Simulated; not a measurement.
# InSb3: candidate structures, part 2 of 2

Aim: relax 2 candidate structures of InSb3 by the same steps and rank them by energy.

DFT r2SCAN, scalar-relativistic, plane waves, PAW.

## (6) The relaxation (candidate B)

File input.yaml:

```yaml
crystal:
  lattice:
    - [4.806367, 0.0, 0.0]
    - [0.0, 4.806367, 0.0]
    - [0.0, 0.0, 4.806367]
  atoms:
    - { symbol: In, position: [0.0, 0.0, 0.0] }
    - { symbol: Sb, position: [0.5, 0.0, 0.5] }
    - { symbol: Sb, position: [0.0, 0.5, 0.5] }
    - { symbol: Sb, position: [0.5, 0.5, 0.0] }
basis:
  ecutwfc: 500
kpoints:
  mp_grid: { grid: [10, 10, 10] }
hamiltonian:
  xc: r2scan
scf:
  occupations: { method: gaussian, width: 0.1 }
output:
  forces: true
  stress: true
  eigenvalues: true
relax:
  adjacent_minimum: "off"
  f_tol: 0.01
  max_steps: 80
  cell: { stress_tol: 0.05 }
```

Launch:

```
$ dft run input.yaml --threads 1 --pin off --max-ram 2560MiB --backend cpu --events-out ev --progress --plain --runs-dir out
```

The log of the run, shortened:

```text
Warning: RAYON_NUM_THREADS=1 ignored (pool sized by the plan → 1); use --threads N
[...]
Pseudopotentials: kind: paw
Pseudopotential: In, paw, valence charge 13, recommended cutoff 500 eV (meta_gga), In.paw
Pseudopotential: Sb, paw, valence charge 15, recommended cutoff 500 eV (meta_gga), Sb.paw
Functional definition: r2SCAN
[...]
Crystal: 4 atoms, lattice volume = 111.033 Å³
Basis set: ecut = 500 eV, 2801 PW (Γ), exchange–correlation on 144×144×144 points (64 copies of the dense FFT grid, shifted against one another)
Bands: 35, of which v1, the nominal top of the filled ones, is band 29 counted from 1 (28 counted from 0)
Symmetry: 48 space group operations
Space group: Pm-3m (ITA 221), of the structure as read, at distance tolerance 4.8e-5 Å
k-points: 56 of 1000
[...]
       -0.000000      -0.004248      -0.000000
       -0.000000      -0.000000      -0.004248
  P = ⅓ Tr σ = -0.0042 GPa (-0.042 kbar)
--- Band table (eV; the first three rows and the last of 56) ---
[...]
--- Relaxed structure (3 steps of the walk, 3 accepted, 1 SCFs on fresh bases) ---
  F+E_penalty+E_count = -25108.06473691 eV   max|allowed force component| = 6.981e-29 eV/Å   (the final SCF, on the basis selected at the relaxed cell)
  cell:  # Å, volume = 109.9385 Å³
    - [4.790526056264417, -4.49383653690355e-34, 3.209883240645393e-34]
    - [-3.209883240645393e-34, 4.790526056264417, -1.2839532962581572e-34]
    - [3.209883240645393e-34, -1.2839532962581572e-34, 4.790526056264417]
  atoms:
    - { symbol: In, position: [5.859493990979592e-40, 2.547609291674075e-41, -1.783325016049761e-40] }
    - { symbol: Sb, position: [0.49999999999999994, -2.5476059499921653e-41, 0.49999999999999994] }
    - { symbol: Sb, position: [-2.547604128770292e-41, 0.49999999999999994, 0.49999999999999994] }
    - { symbol: Sb, position: [0.49999999999999994, 0.49999999999999994, 1.2738034613858046e-40] }
```

Wall time 70 s (1 thread of Intel Xeon 6975P-C (Granite Rapids), shared host); peak memory 0.73 GiB.

The steps of the relaxation:

| step | energy from step 1 (eV/cell) | largest force component (eV/Å) | pressure (GPa) | volume (Å³) |
| --- | --- | --- | --- | --- |
| 1 | 0.0000 | 0.0000 | -0.52 | 111.03 |
| 2 | -0.0017 | 0.0000 | 0.19 | 109.54 |
| 3 | -0.0019 | 0.0000 | 0.00 | 109.94 |
| 4 | -0.0018 | 0.0000 | 0.00 | 109.94 |

Step 1 is the start. Step 4 repeats the geometry before it on a plane-wave basis chosen anew for that cell, so its energy need not be comparable with the rows above.

|  | before | after | change |
| --- | --- | --- | --- |
| a (Å) | 4.806 | 4.791 | -0.3 % |
| b (Å) | 4.806 | 4.791 | -0.3 % |
| c (Å) | 4.806 | 4.791 | -0.3 % |
| volume (Å³/atom) | 27.76 | 27.48 | -1.0 % |
| shortest distance (Å) | 3.399 | 3.387 | -0.3 % |
| space group (0.01 Å) | Pm-3m | Pm-3m | same |

Forces and stress were held to the start's 48 operations: a distortion of lower symmetry was not tested.

## (7) Ranking

What follows sums up all 2 parts.

Formation energies count from the elements, computed with the same settings in runs not shown here.

```
candidate                                                             start  space group at the end  atoms  volume (Å³/atom)  energy above the lowest (meV/atom)  gap on the mesh (eV)  formation energy (eV/atom)
        A  structure listed in a database for this formula (Fm-3m, No. 225)                   Fm-3m      4             26.84                                 0.0                  0.00                      +0.254
        B  structure listed in a database for this formula (Pm-3m, No. 221)                   Pm-3m      4             27.48                                28.8                  0.00                      +0.283
```

In words: The lowest is A, in Fm-3m; B follows 29 meV/atom higher. Other structures, not tried here, may lie lower. The lowest formation energy here, +0.25 eV/atom, is positive, so the elements lie lower than the structures tried; another structure of the compound can lie lower. The runs treat Sb without spin-orbit coupling.
